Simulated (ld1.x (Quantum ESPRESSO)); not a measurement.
**Pseudopotential generation for I: TM, LDA (PW92)**

Task: generate the file, and judge it by its errors in other configurations, its logarithmic derivatives, its ghosts and its cutoff.

Method: ld1.x (Quantum ESPRESSO) 7.5, LDA (PW92), scalar-relativistic.

**1. Starting point**

Typed settings, in words:

```json
{
  "element": "iodine (I, Z = 53)",
  "type": "norm-conserving Troullier–Martins (Kleinman–Bylander form)",
  "frozen core": "[Kr] 4d10",
  "valence charge": "7",
  "reference configuration": "5s2 5p4.5 (charge +0.5)",
  "partial waves": "5s (bound): rc 1.60 bohr; 5p (bound): rc 1.80 bohr; 5d channel at 0.4 Ry: rc 1.70 bohr",
  "local potential": "the d channel",
  "core correction": "Bessel-smoothed model core inside 0.90 bohr"
}
```

**2. Generation**

I.in

```
 &input
   title='I', zed=53., rel=1, dft='PW', iswitch=3,
   config='[Kr] 4d10 5s2 5p4.5 5d-2',
   nld=3, rlderiv=1.95, eminld=-4.0, emaxld=5.0, deld=0.02
 /
 &inputp
   pseudotype=2, tm=.true., lloc=2,
   nlcc=.true., new_core_ps=.true., rcore=0.90,
   file_pseudopw='I.UPF', file_wfcaegen='ae.wfc', file_wfcncgen='nc.wfc', file_beta='beta', file_chi='chi'
 /
3
5S  1  0   2.00   0.00  1.60  1.60  0.0
5P  2  1   4.50   0.00  1.80  1.80  0.0
5D  3  2  -2.00   0.40  1.70  1.70  0.0
 &test
   configts(1)='5s2 5p4.5'
 /
```

The run is started by

```
$ ld1.x < I.in > I.out
```

What the program wrote to I.out (without the banner and most projector matrices):

```text
     Program LD1 v.7.5
     --------------------------- All-electron run ----------------------------

     I
     scalar relativistic calculation

     atomic number is 53.00
     dft =PW   lsd =0 sic =0 latt =0  beta=0.20 tr2=1.0E-14
     Exchange-correlation= PW
                           (   1   4   0   0   0   0   0)
     mesh =1247 r(mesh) =  99.95380 a.u. xmin = -7.00 dx = 0.01250
     1 Ry =  13.60569312 eV, c = 137.03599908

     n l     nl                  e(Ry)          e(Ha)          e(eV)
     1 0     1S 1( 2.00)     -2422.0009     -1211.0005    -32953.0014
     2 0     2S 1( 2.00)      -374.5678      -187.2839     -5096.2550
     2 1     2P 1( 6.00)      -336.4119      -168.2060     -4577.1174
     3 0     3S 1( 2.00)       -75.8348       -37.9174     -1031.7855
     3 1     3P 1( 6.00)       -63.4692       -31.7346      -863.5419
     4 0     4S 1( 2.00)       -13.5807        -6.7903      -184.7746
     4 1     4P 1( 6.00)        -9.6981        -4.8490      -131.9492
     3 2     3D 1(10.00)       -44.8965       -22.4483      -610.8484
     4 2     4D 1(10.00)        -4.0375        -2.0187       -54.9328
     5 0     5S 1( 2.00)        -1.6135        -0.8067       -21.9524
     5 1     5P 1( 4.50)        -0.8276        -0.4138       -11.2605

     final scf error:  5.4E-15 reached in  35 iterations

     Etot =  -14220.884392 Ry,   -7110.442196 Ha, -193484.988977 eV

     Ekin =   14923.589661 Ry,    7461.794830 Ha,  203045.781216 eV
     Encl =  -34403.796068 Ry,  -17201.898034 Ha, -468087.491569 eV
     Eh   =    5609.397718 Ry,    2804.698859 Ha,   76319.743960 eV
     Exc  =    -350.075703 Ry,    -175.037851 Ha,   -4763.022584 eV

     normalization and overlap integrals

     s(1S/1S) =  1.000000  <r> =   0.0272  <r2> =    0.0010  r(max) =   0.0175
     s(2S/2S) =  1.000000  <r> =   0.1173  <r2> =    0.0162  r(max) =   0.0995
     s(2P/2P) =  1.000000  <r> =   0.1025  <r2> =    0.0128  r(max) =   0.0794
     s(3S/3S) =  1.000000  <r> =   0.3146  <r2> =    0.1131  r(max) =   0.2843
     s(3P/3P) =  1.000000  <r> =   0.3125  <r2> =    0.1133  r(max) =   0.2807
     s(4S/4S) =  1.000000  <r> =   0.7401  <r2> =    0.6191  r(max) =   0.6820
     s(4P/4P) =  1.000000  <r> =   0.7923  <r2> =    0.7158  r(max) =   0.7169
     s(3D/3D) =  1.000000  <r> =   0.2888  <r2> =    0.0987  r(max) =   0.2327
     s(4D/4D) =  1.000000  <r> =   0.9219  <r2> =    0.9961  r(max) =   0.7825
     s(5S/5S) =  1.000000  <r> =   1.9367  <r2> =    4.2460  r(max) =   1.6984
     s(5P/5P) =  1.000000  <r> =   2.3877  <r2> =    6.5417  r(max) =   1.9981

     ------------------------ End of All-electron run ------------------------

     --------------------- Generating NC pseudopotential ---------------------

      Generating local pot.: lloc=2, matching radius rcloc =   1.7000

      Computing core charge for nlcc:

       r > 0.91 : true rho core
      Core charge pseudized with two Bessel functions
      Integrated core pseudo-charge :  24.95

      Wfc   5S  rcut= 1.616  Using Troullier-Martins method

      Wfc   5P  rcut= 1.786  Using Troullier-Martins method

     ------------------- End of pseudopotential generation -------------------

     [... the all-electron block is printed once more ...]


     Computing logarithmic derivative in   1.96105
     Computing logarithmic derivative in   1.96105
     Computing the partial wave expansion
     R is outside the sphere for l=    0 j= 0.00
     R is outside the sphere for l=    1 j= 0.00
       no projector for channel:   2

     ---------------------- Testing the pseudopotential ----------------------

     I
     scalar relativistic calculation

     atomic number is 53.00   valence charge is  7.00
     dft =PW   lsd =0 sic =0 latt =0  beta=0.20 tr2=1.0E-14
     mesh =1247 r(mesh) =  99.95380 xmin = -7.00 dx = 0.01250

     n l     nl             e AE (Ry)        e PS (Ry)    De AE-PS (Ry)
     1 0     5S   1( 2.00)       -1.61347       -1.61348        0.00001
     2 1     5P   1( 4.50)       -0.82763       -0.82763       -0.00000

     eps = 2.0E-17  iter =  4

     Etot =  -14220.884392 Ry,   -7110.442196 Ha, -193484.988977 eV
     Etotps =   -87.421888 Ry,     -43.710944 Ha,   -1189.435376 eV

     Ekin =       6.079467 Ry,       3.039733 Ha,      82.715357 eV
     Encl =     -34.610799 Ry,     -17.305400 Ha,    -470.903914 eV
     Ehrt =      16.899594 Ry,       8.449797 Ha,     229.930693 eV
     Ecxc =     -69.932410 Ry,     -34.966205 Ha,    -951.478903 eV
     (Ecc =     -64.434080 Ry,     -32.217040 Ha,    -876.670317 eV)
     Epseu=      -5.857740 Ry,      -2.928870 Ha,     -79.698609 eV

     ---------------------- End of pseudopotential test ----------------------
```

It took 2.2 s on 1 thread, shared host. (Generation and the later configuration tests together.)

Partial waves on a coarse radial grid (AE all-electron, PS pseudo):

```
r (bohr)    5p AE   5p PS    5s AE   5s PS
   0.090  -0.1012  0.0027  -0.1790  0.0192
   0.180   0.1827  0.0106   0.1988  0.0393
   0.270   0.1932  0.0238   0.2509  0.0611
   0.360   0.0043  0.0419  -0.0048  0.0856
   0.450  -0.1970  0.0648  -0.2732  0.1137
   0.540  -0.3200  0.0921  -0.4148  0.1466
   0.630  -0.3493  0.1237  -0.4151  0.1856
   0.720  -0.3030  0.1593  -0.3109  0.2317
   0.810  -0.2072  0.1989  -0.1477  0.2859
   0.900  -0.0854  0.2424   0.0373  0.3487
   0.990   0.0450  0.2897   0.2192  0.4196
   1.080   0.1724  0.3409   0.3831  0.4968
   1.170   0.2899  0.3955   0.5217  0.5767
   1.260   0.3936  0.4525   0.6327  0.6539
   1.350   0.4819  0.5101   0.7166  0.7224
   1.440   0.5550  0.5657   0.7758  0.7767
   1.530   0.6132  0.6161   0.8132  0.8133
   1.620   0.6580  0.6584   0.8323  0.8323
   1.710   0.6905  0.6905   0.8360  0.8360
   1.800   0.7124  0.7124   0.8274  0.8274
   1.890   0.7250  0.7250   0.8092  0.8092
   1.980   0.7297  0.7297   0.7837  0.7837
   2.070   0.7277  0.7277   0.7527  0.7527
   2.160   0.7202  0.7202   0.7179  0.7179
   2.250   0.7082  0.7082   0.6807  0.6807
   2.340   0.6925  0.6925   0.6421  0.6421
```

(Part 1 of 2 ends here.)
